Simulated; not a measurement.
# MoSe2/WS2: the cell at several levels of theory, part 2 of 2

The system is a MoSe2/WS2 bilayer, stacking AA', a generated structure that needn't be the ground state.

Plane waves. Earlier steps stand in the parts before.

## (3) Relaxing with r2SCAN+rVV10

Start: the result of step 2.

File input.yaml:

```yaml
crystal:
  lattice:
    - [3.2135878105, 0.0, 0.0]
    - [-1.6067939052, 2.7830486812, 0.0]
    - [0.0, 0.0, 44.1502933648]
  atoms:
    - { symbol: Mo, position: [0.3333333333, 0.6666666667, 0.2463980565] }
    - { symbol: Se, position: [0.6666666667, 0.3333333333, 0.2848595262] }
    - { symbol: Se, position: [0.6666666667, 0.3333333333, 0.2079128955] }
    - { symbol: W, position: [0.6666666667, 0.3333333333, 0.3877992961] }
    - { symbol: S, position: [0.3333333333, 0.6666666667, 0.423053866] }
    - { symbol: S, position: [0.3333333333, 0.6666666667, 0.3525684741] }
  periodic: [true, true, false]
kpoints:
  mp_grid: { grid: [12, 12, 1] }
hamiltonian:
  xc: r2scan
  dispersion: rvv10
scf:
  occupations: { method: fermi_dirac, width: 0.02 }
relax:
  f_tol: 0.005
  cell: {}
output:
  write_density: true
  write_potential: true
  elf: true
  volumetric_format: npy
```

Command:

```
> dft run input.yaml --threads 4 --pin off --max-ram 5529MiB --backend cpu --events-out ev --progress --plain --runs-dir out
```

Output:

```text
Warning: RAYON_NUM_THREADS=4 ignored (pool sized by the plan → 4); use --threads N
Engine: dft, aarch64-unknown-linux-gnu
Pseudopotentials: kind: paw
Pseudopotential: Mo, paw, valence charge 14, recommended cutoff 500 eV (meta_gga), Mo.paw
Pseudopotential: Se, paw, valence charge 16, recommended cutoff 500 eV (meta_gga), Se.paw
Pseudopotential: W, paw, valence charge 14, recommended cutoff 500 eV (meta_gga), W.paw
Pseudopotential: S, paw, valence charge 6, recommended cutoff 500 eV (meta_gga), S.paw
Functional definition: r2SCAN+rVV10
  parameter k0 = 0.174
  parameter k1 = 0.065
  parameter a1 = 4.9479
  exchange = r2scan_x(k0 = k0, k1 = k1, a1 = a1)
  correlation = r2scan_c + rvv10(11.95, 0.0093)
Crystal: 6 atoms, lattice volume = 394.861 Å³
Basis set: ecut = 500 eV, 9947 PW (Γ), exchange–correlation on 108×108×1440 points (64 copies of the dense FFT grid, shifted against one another)
Bands: 44, of which v1, the nominal top of the filled ones, is band 36 counted from 1 (35 counted from 0)
Symmetry: 6 space group operations
Space group: P3m1 (ITA 156), of the structure as read, at distance tolerance 7.3e-5 Å
k-points: 19 of 144 (time reversal used)
Non-local potential: Mo, projectors of the file, l = 0: 3, l = 1: 2, l = 2: 2, l = 3: 1
Non-local potential: Se, projectors of the file, l = 0: 2, l = 1: 2, l = 2: 3, l = 3: 1
Non-local potential: W, projectors of the file, l = 0: 3, l = 1: 2, l = 2: 2, l = 3: 1
Non-local potential: S, projectors of the file, l = 0: 2, l = 1: 2, l = 2: 2
PAW form: soft (Blöchl's): semilocal exchange-correlation on the pseudo side does not see the compensation charge
rVV10 density: all electrons in the spheres
PAW frozen core: Mo, regenerated for the run's functional (the file was generated under x = pbe(κ = 0.804, μ = 0.2195149727645171), c = pbe(β = 0.06672455060314922))
PAW frozen core: Se, regenerated for the run's functional (the file was generated under x = pbe(κ = 0.804, μ = 0.2195149727645171), c = pbe(β = 0.06672455060314922))
PAW frozen core: W, regenerated for the run's functional (the file was generated under x = pbe(κ = 0.804, μ = 0.2195149727645171), c = pbe(β = 0.06672455060314922))
PAW frozen core: S, regenerated for the run's functional (the file was generated under x = pbe(κ = 0.804, μ = 0.2195149727645171), c = pbe(β = 0.06672455060314922))
PAW one-centre angular grid: Mo, 590 points (default); XC on 160 Gauss nodes
PAW one-centre angular grid: Se, 590 points (default); XC on 160 Gauss nodes
PAW one-centre angular grid: W, 590 points (default); XC on 160 Gauss nodes
PAW one-centre angular grid: S, 302 points (default); XC on 160 Gauss nodes
Initial density: superposition of atomic densities (neutral atoms: chi_scale 0, normalization atom), corrected by the library's trained network
Initial wavefunctions: pseudopotential atomic-orbital guess
Functional: x = r2scan, c = r2scan + rvv10(b = 11.95, C = 0.0093); τ floored in thin density (d = 2e-4 eV/Å³)
SCF iter   1: F=—  HF=-28129.398879 eV  |F-HF|=—  |Δ(HF+E_count)|=         —  Δρ=6.31e-3  dr2=3.84e-1  dr2_τ=1.12e-1  ethr=1.77e-3  ⟨swp⟩=16.5  Hψ=5652  notcnv=0
preconditioner: auto → Resta (q_TF=auto, 2.054 Å⁻¹)  ε∞=2.6  [insulator: Δε(μ)=1.163 eV  Ē_g=8.769 eV  σ=0.020 eV  W_gap=1.00  n_scr=28 (ndim 8)  ℏωp=11.2 eV  f_vac=0.704  D(μ)=0.00/eV (n_scr^D=0)  ε∞_Penn≈2.6  vacuum switching on, ρ_ref=5.6e-3 e/Å³]
SCF iter   2: F=—  HF=-28129.521984 eV  |F-HF|=—  |Δ(HF+E_count)|=   1.23e-1  Δρ=6.01e-3  dr2=5.17e-1  dr2_τ=3.79e-2  ethr=5.34e-4  ⟨swp⟩=3.9  Hψ=1963  notcnv=0  defer=47
SCF iter   3: F=—  HF=-28129.467142 eV  |F-HF|=—  |Δ(HF+E_count)|=   5.48e-2  Δρ=2.06e-3  dr2=8.47e-3  dr2_τ=5.62e-4  ethr=5.34e-4  ⟨swp⟩=2.9  Hψ=1254  notcnv=0  defer=48
SCF iter   4: F=—  HF=-28129.474246 eV  |F-HF|=—  |Δ(HF+E_count)|=   7.10e-3  Δρ=1.14e-3  dr2=9.33e-3  dr2_τ=4.38e-4  ethr=1.18e-5  ⟨swp⟩=3.7  Hψ=2069  notcnv=0  defer=48
SCF iter   5: F=—  HF=-28129.475915 eV  |F-HF|=—  |Δ(HF+E_count)|=   1.67e-3  Δρ=2.80e-4  dr2=1.34e-3  dr2_τ=5.42e-5  ethr=1.18e-5  ⟨swp⟩=2.8  Hψ=1399  notcnv=0  defer=48
SCF iter   6: F=—  HF=-28129.475879 eV  |F-HF|=—  |Δ(HF+E_count)|=   3.61e-5  Δρ=1.21e-4  dr2=1.42e-4  dr2_τ=1.90e-5  ethr=1.86e-6  ⟨swp⟩=3.1  Hψ=1485  notcnv=0  defer=48
SCF iter   7: F=—  HF=-28129.475885 eV  |F-HF|=—  |Δ(HF+E_count)|=   6.25e-6  Δρ=5.03e-5  dr2=9.10e-6  dr2_τ=7.61e-7  ethr=1.98e-7  ⟨swp⟩=3.2  Hψ=1590  notcnv=0  defer=48
SCF iter   8: F=—  HF=-28129.476094 eV  |F-HF|=—  |Δ(HF+E_count)|=   2.09e-4  Δρ=2.02e-5  dr2=7.97e-6  dr2_τ=1.70e-7  ethr=1.26e-8  ⟨swp⟩=3.8  Hψ=1815  notcnv=0  defer=48
SCF iter   9: F=—  HF=-28129.476097 eV  |F-HF|=—  |Δ(HF+E_count)|=   2.32e-6  Δρ=9.64e-6  dr2=7.90e-7  dr2_τ=5.10e-8  ethr=1.11e-8  ⟨swp⟩=2.5  Hψ=1094  notcnv=0  defer=48
SCF iter  10: F=-28129.476097 eV  HF=-28129.476097 eV  |F-HF|=2.03e-7  |Δ(HF+E_count)|=   6.60e-7  Δρ=3.60e-6  dr2=7.04e-8  dr2_τ=3.90e-9  ethr=1.39e-10  ⟨swp⟩=15.2  Hψ=9231  notcnv=0
SCF 1 converged in 10 iterations: F = -28129.476097 eV  dr2 = 7.04e-8
relax step   1: F+E_penalty+E_count = -28129.47609740 eV  Δ(F+E_penalty+E_count) = +0.000e0 eV  max|allowed force component| = 2.438e-1 eV/Å  Δτ_max = 0.0000 Å  P = +1.439 N/m  Ω = 394.861 Å³  fix = [c, alpha, beta]  reactions: c +0.000 N/m  (10 SCF iters, dr2 threshold 1.00e-7 eV, accepted)
[... from here on, the SCF cycles and remarks between the steps are left out ...]
relax step   2: F+E_penalty+E_count = -28129.46090673 eV  Δ(F+E_penalty+E_count) = +1.519e-2 eV  max|allowed force component| = 4.268e-1 eV/Å  Δτ_max = 0.1924 Å  P = -1.512 N/m  Ω = 406.439 Å³  energy of the carried Pulay correction = -7.316e-4 eV  fix = [c, alpha, beta]  (11 SCF iters, dr2 threshold 6.00e-7 eV, rejected (line search))
relax step   3: F+E_penalty+E_count = -28129.49589238 eV  Δ(F+E_penalty+E_count) = -1.979e-2 eV  max|allowed force component| = 2.191e-2 eV/Å  Δτ_max = 0.0931 Å  P = +0.154 N/m  Ω = 399.226 Å³  energy of the carried Pulay correction = -2.783e-4 eV  fix = [c, alpha, beta]  reactions: c +0.000 N/m  (15 SCF iters, accepted)
relax step   4: F+E_penalty+E_count = -28129.49604697 eV  Δ(F+E_penalty+E_count) = -1.546e-4 eV  max|allowed force component| = 1.359e-2 eV/Å  Δτ_max = 0.0104 Å  P = +0.106 N/m  Ω = 399.199 Å³  energy of the carried Pulay correction = -2.766e-4 eV  fix = [c, alpha, beta]  reactions: c +0.000 N/m  (9 SCF iters, dr2 threshold 3.00e-8 eV, accepted)
relax step   5: F+E_penalty+E_count = -28129.49602597 eV  Δ(F+E_penalty+E_count) = +2.100e-5 eV  max|allowed force component| = 2.063e-2 eV/Å  Δτ_max = 0.0019 Å  P = -0.085 N/m  Ω = 399.522 Å³  energy of the carried Pulay correction = -2.971e-4 eV  fix = [c, alpha, beta]  (8 SCF iters, dr2 threshold 1.15e-8 eV, rejected (line search))
relax step   6: F+E_penalty+E_count = -28129.49605941 eV  Δ(F+E_penalty+E_count) = -1.244e-5 eV  max|allowed force component| = 2.465e-3 eV/Å  Δτ_max = 0.0009 Å  P = +0.020 N/m  Ω = 399.338 Å³  energy of the carried Pulay correction = -2.854e-4 eV  fix = [c, alpha, beta]  reactions: c +0.000 N/m  (11 SCF iters, accepted)
relax step   7: F+E_penalty+E_count = -28129.49635590 eV  Δ(F+E_penalty+E_count) = -2.965e-4 eV  max|allowed force component| = 2.462e-3 eV/Å  Δτ_max = 0.0000 Å  P = +0.022 N/m  Ω = 399.338 Å³  fix = [c, alpha, beta]  reactions: c +0.000 N/m  stress off target by 2.20e-2 N/m on what of the cell is left free  SCF on the basis re-selected at this cell (its energy is not comparable with the rows above)  (8 SCF iters)
basis re-selected at this cell: Δ(F+E_penalty+E_count) = -2.965e-4 eV, ΔP = +0.002 N/m vs the last step (what re-selecting the basis moved, of the pressure what is left beyond the Pulay correction that the steps carried, after the strain that the cell walked since its last selection, with what the two solves' SCF thresholds leave and, on support functions, any second-order correction that the steps lacked; it is no measure of the basis error at this ecutwfc). This SCF's stress stands 2.20e-2 N/m from its target on what of the cell is left free (relax.cell.stress_2d_tol is 5.00e-2 N/m) and its largest allowed force component is 2.46e-3 eV/Å (relax.f_tol is 5.00e-3 eV/Å): within both
WARN: The output density's exchange-correlation potential varies sharply where the density is thin. Do not read a vacuum level from v_tot or v_xc, or from such a field of the output density. On a cell that repeats whose density bears no net charge and no dipole along the vacuum's axis use v_es (v_loc + v_h of the components); under efield.dipole_correction with no amplitude use v_es + v_field, which holds any external_charges[].barrier, or the levels of the report's work_function block, which leave it out; under a non-zero efield.amplitude the vacuum is tilted and has no level; on a cell that repeats and bears such a dipole with no correction it is tilted too, and efield.dipole_correction with no amplitude gives each side of its ramp a level where efield: is served; in a cell that repeats whose density bears a net charge (total_charge, or a fill off its count) it is curved and has none; of a slab under crystal.periodic whose density bears no net charge use v_es, which has a level on each side, short of where the two are joined; of another it falls or rises all the way out and has none; of a slab beside external_charges read slab_vacuum_level instead, which it has where they leave it neutral. The grid or the basis barely resolves most such structure, and the values can differ between equally converged runs; as a rule a tighter scf.convergence.dr2_threshold does not remove it. Where the density itself ripples (under the LDA too) a higher basis.ecutwfc lessens it. The files hold the spikes' plane waves up to the density's cutoff. Files: v_tot_of_output_density and the like, and their columns of v_z.tsv (output.write_potential); v_xc_of_output_density and the like, and their columns of v_comp_z.tsv (output.write_potential_components). Measured: with its Gaussian average of σ = 0.25 Å subtracted twice, the exchange-correlation potential is over 0.1 eV at 32152 of the grid points where the equally averaged density (valence and model cores) is under 1e-3 e/Å³, and 1.72 eV at the most among them, at an averaged density of 2.3e-4 e/Å³. The input density's (outcome.potential() and, of a run that writes arrays, v_tot and v_xc) is over 0.1 eV, so measured, at 11019 points of its own thin density, 1.72 eV at the most. See output.write_potential in the manual, Limitations
SCF converged after 8 iterations
Free energy (F): -28129.496356 eV
Harris-Foulkes:  -28129.496356 eV  (|F-HF|=2.55e-10)
Internal energy: -28129.496356 eV  (E = F + TS)
E sigma→0 (E₀):  -28129.496356 eV
Fermi energy:    -4.897593 eV
--- Per-component energies (eV) ---
  E_band       = -2300.633213
  E_kinetic    = 1344.959015
  E_local      = -380082.280115  (includes V_loc(G=0)·N_el)
  E_nonlocal   = -989.987450
  E_hartree    = 189084.432960
  E_xc         = -800.928550
  E_vxc        = -917.346451  (∫ρ·V_xc dr)
  E_paw        = -16879.554088  (= ΣΔE_a)
  E_vpaw       = 125.411103  (= ΣTr[D̂ρ^β])
  E_aug_tail   = -0.000436  (compensation charges beyond the density's cutoff)
  E_vtau       = 49.745207  (kinetic-family band-sum trace: ∫τ·v_τ [+ j·A + Jᵃ·Aᵃ] dr)
  E_ewald      = 180198.420536
  E_core_change = -4.558226  (= ΣΔE_core)
  E_smearing   = -0.000000  (= −TS)
  E_closure    = 0.000000  (closes the sum)
  Σ components = -28129.496356   (vs F -28129.496356, Δ=0.00e0)
--- Forces (eV/Å), atoms counted from 1 ---
  atom   1  Mo    -0.00000000     0.00000000     0.00032545
  atom   2  Se     0.00000000    -0.00000000     0.00039443
  atom   3  Se     0.00000000    -0.00000000    -0.00246130
  atom   4  W     -0.00000000    -0.00000000    -0.00065571
  atom   5  S     -0.00000000     0.00000000     0.00084128
  atom   6  S      0.00000000     0.00000000     0.00155825
  max |Σ_I F_I| component: 2.41e-6 eV/Å
--- 2D stress c σ (N/m, compression-positive) ---
        0.022039       0.000000       0.000000
        0.000000       0.022039       0.000000
        0.000000       0.000000       0.000000
  P = ½ c Tr σ = 0.0220 N/m
--- Band table (eV; the first three rows and the last of 19) ---
  k-point 0: bands = ["-81.9337", "-68.2357", "-53.7524", "-53.7524", "-53.7509", "-53.7509", "-53.7121", "-53.7121", "-53.7103", "-53.7103", "-53.6965", "-53.6932", "-45.5357", "-45.4331", "-45.4331", "-41.6966", "-41.4384", "-41.4384", "-21.3746", "-20.5961", "-19.6572", "-19.4628", "-12.5324", "-11.3558", "-9.1737", "-9.1737", "-8.4153", "-7.9049", "-7.9049", "-7.6779", "-7.6779", "-7.3277", "-6.6027", "-6.6027", "-6.0983", "-5.4538", "-3.0446", "-3.0446", "-2.8314", "-2.8314", "-2.2850", "-2.2850", "-2.0774", "-2.0774"]
[... 3 lines left out ...]
--- Relaxed structure (6 steps of the walk, 4 accepted, 1 SCFs on fresh bases) ---
  F+E_penalty+E_count = -28129.49635590 eV   max|allowed force component| = 2.462e-3 eV/Å   (the final SCF, on the basis selected at the relaxed cell)
  cell:  # Å, volume = 399.3380 Å³
    - [3.2317535438636678, -2.9030711141422354e-11, -4.883280584317705e-133]
    - [-1.6158767719066927, 2.798780667770839, -1.79964400303398e-132]
    - [-6.708958432210789e-132, -3.2422977296370485e-131, 44.1502933648]
  atoms:
    - { symbol: Mo, position: [0.3333333333333333, 0.6666666666666667, 0.2444195464262148] }
    - { symbol: Se, position: [0.6666666666666665, 0.3333333333333333, 0.2825442489092491] }
    - { symbol: Se, position: [0.6666666666666665, 0.3333333333333333, 0.20632652618510874] }
    - { symbol: W, position: [0.6666666666666665, 0.3333333333333333, 0.38977534528804303] }
    - { symbol: S, position: [0.3333333333333333, 0.6666666666666667, 0.42469420788343093] }
    - { symbol: S, position: [0.3333333333333333, 0.6666666666666667, 0.35483223970795347] }
```

Wall time 4 min (4 threads of Arm Neoverse V1, shared host); peak memory 1.9 GiB.

The steps:

```
step  energy change (meV/atom)  largest force (eV/Å)  area (Å²/atom)
   1                       0.0                0.2438           1.491
  2*                       2.5                0.4268           1.534
   3                      -3.3                0.0219           1.507
   4                      -3.3                0.0136           1.507
  5*                      -3.3                0.0206           1.508
   6                      -3.3                0.0025           1.507
   7                      -3.4                0.0025           1.507
```

A star marks a trial step that the optimiser took back.

The table lists every geometry solved, with passes on a fresh basis, whose energies don't compare exactly with the rows above.

|  | before | after | change |
| --- | --- | --- | --- |
| a (Å) | 3.214 | 3.232 | +0.57 % |
| area (Å²/atom) | 1.491 | 1.507 | +1.13 % |
| shortest distance (Å) | 2.421 | 2.420 | -0.03 % |
| thickness (Å) | 9.499 | 9.641 | +0.142 Å |

Density in a lattice plane of the grid's cell (edges 3.23 and 44.15 Å, at 0.333 of the third edge), which holds Se and W.

Ten even steps from ' ' (0.00 e/Å³) to '@' (19.66 e/Å³):
```
            
            
            
            
            
            
            
            
            
            
            
      ..::..
            
            
            
      ..@@..
            
            
            
            
```
Columns run along the first of these edges and rows up along the second, over one cell in 6 and 20 even steps from the bottom left corner. Atoms in the plane (fractional): Se at (0.67, 0.28), Se at (0.67, 0.21), W at (0.67, 0.39).

ELF in the same plane.

Values, 12 rows by 6 columns:
```
0.00 0.00 0.00 0.00 0.00 0.00
0.00 0.00 0.00 0.00 0.00 0.00
0.00 0.00 0.00 0.00 0.00 0.00
0.00 0.00 0.00 0.00 0.00 0.00
0.00 0.00 0.00 0.00 0.00 0.00
0.00 0.00 0.00 0.00 0.00 0.00
0.68 0.73 0.66 0.31 0.21 0.29
0.40 0.64 0.40 0.06 0.02 0.05
0.20 0.34 0.22 0.24 0.27 0.24
0.15 0.01 0.17 0.64 0.76 0.65
0.00 0.00 0.00 0.00 0.00 0.00
0.00 0.00 0.00 0.00 0.00 0.00
```
Columns run along the first of these edges and rows up along the second, over one cell in 6 and 12 even steps from the bottom left corner. Atoms in the plane (fractional): Se at (0.67, 0.28), Se at (0.67, 0.21), W at (0.67, 0.39).

Both are smooth fields of the valence electrons: close to the nuclei they are not physical.

The highest ELF values outside the cores: 0.96 beside S, off the lines to its neighbours, 0.9 Å from S; 0.90 beside Se, off the lines to its neighbours, 0.9 Å from Se; 0.88 on the S–W line, 0.8 Å from S.

## (4) PBE-D4: cell and atoms

Changes to input.yaml since step 3:

```diff
@@ -16,4 +16,4 @@
 hamiltonian:
-  xc: r2scan
-  dispersion: rvv10
+  xc: pbe
+  dispersion: d4
 scf:
@@ -23,6 +23 @@
   cell: {}
-output:
-  write_density: true
-  write_potential: true
-  elf: true
-  volumetric_format: npy
```

Command:

```
> dft run input.yaml --threads 4 --pin off --max-ram 5529MiB --backend cpu --events-out ev --progress --plain --runs-dir out
```

Output, shortened:

```text
Warning: RAYON_NUM_THREADS=4 ignored (pool sized by the plan → 4); use --threads N
[...]
Pseudopotentials: kind: paw
Pseudopotential: Mo, paw, valence charge 14, recommended cutoff 420 eV (normal), Mo.paw
Pseudopotential: Se, paw, valence charge 16, recommended cutoff 420 eV (normal), Se.paw
Pseudopotential: W, paw, valence charge 14, recommended cutoff 420 eV (normal), W.paw
Pseudopotential: S, paw, valence charge 6, recommended cutoff 420 eV (normal), S.paw
Functional definition: PBE
[...]
Crystal: 6 atoms, lattice volume = 394.861 Å³
Basis set: ecut = 420 eV, 7839 PW (Γ), exchange–correlation on 48×48×600 points (8 copies of the dense FFT grid, shifted against one another)
Bands: 44, of which v1, the nominal top of the filled ones, is band 36 counted from 1 (35 counted from 0)
Symmetry: 6 space group operations
Space group: P3m1 (ITA 156), of the structure as read, at distance tolerance 7.3e-5 Å
[...]
       -0.000000      -0.000000       0.000000
  P = ½ c Tr σ = 0.0006 N/m
--- Relaxed structure (3 steps of the walk, 2 accepted, 1 SCFs on fresh bases) ---
  F+E_penalty+E_count = -28089.96297992 eV   max|allowed force component| = 9.280e-4 eV/Å   (the final SCF, on the basis selected at the relaxed cell)
  cell:  # Å, volume = 394.9995 Å³
    - [3.2141502361318137, -2.8872579971252827e-11, 6.311372794948832e-135]
    - [-1.6070751180409024, 2.783535756084339, 1.4036886079580536e-134]
    - [8.670961457106628e-134, 2.7274302590716697e-133, 44.1502933648]
  atoms:
    - { symbol: Mo, position: [0.33333333333333326, 0.6666666666666669, 0.24611878481395236] }
    - { symbol: Se, position: [0.6666666666666665, 0.33333333333333337, 0.2845768378309687] }
    - { symbol: Se, position: [0.6666666666666665, 0.33333333333333337, 0.20765390281142648] }
    - { symbol: W, position: [0.6666666666666665, 0.33333333333333337, 0.3880740752245399] }
    - { symbol: S, position: [0.33333333333333326, 0.6666666666666669, 0.42331438764065554] }
    - { symbol: S, position: [0.33333333333333326, 0.6666666666666669, 0.35285412607845706] }
```

Run time: 41 s. Hardware: 4 threads of Arm Neoverse V1, shared host; peak memory 0.9 GiB.

The path of the relaxation:

```
step  energy change (meV/atom)  largest force (eV/Å)  area (Å²/atom)
   1                       0.0                0.0158           1.491
  2*                       0.2                0.0469           1.493
   3                       0.0                0.0009           1.491
   4                       0.0                0.0009           1.491
```

A star marks a trial step that the optimiser took back.

The table lists every geometry solved, with passes on a fresh basis, whose energies don't compare exactly with the rows above.

|  | before | after | change |
| --- | --- | --- | --- |
| a (Å) | 3.214 | 3.214 | +0.02 % |
| area (Å²/atom) | 1.491 | 1.491 | +0.04 % |
| shortest distance (Å) | 2.421 | 2.421 | -0.00 % |
| thickness (Å) | 9.499 | 9.521 | +0.023 Å |

## (5) Results

What follows sums up all 2 parts.

| level | a (Å) | area (Å²/atom) | SCF geometries |
| --- | --- | --- | --- |
| PBE-D3(BJ) | 3.214 | 1.491 | 9 |
| r2SCAN+rVV10 | 3.232 | 1.507 | 7 |
| PBE-D4 | 3.214 | 1.491 | 4 |

What this shows: The first relaxation changed the area by -22.0 % from the start. The area spreads over 1.1 % between the levels.
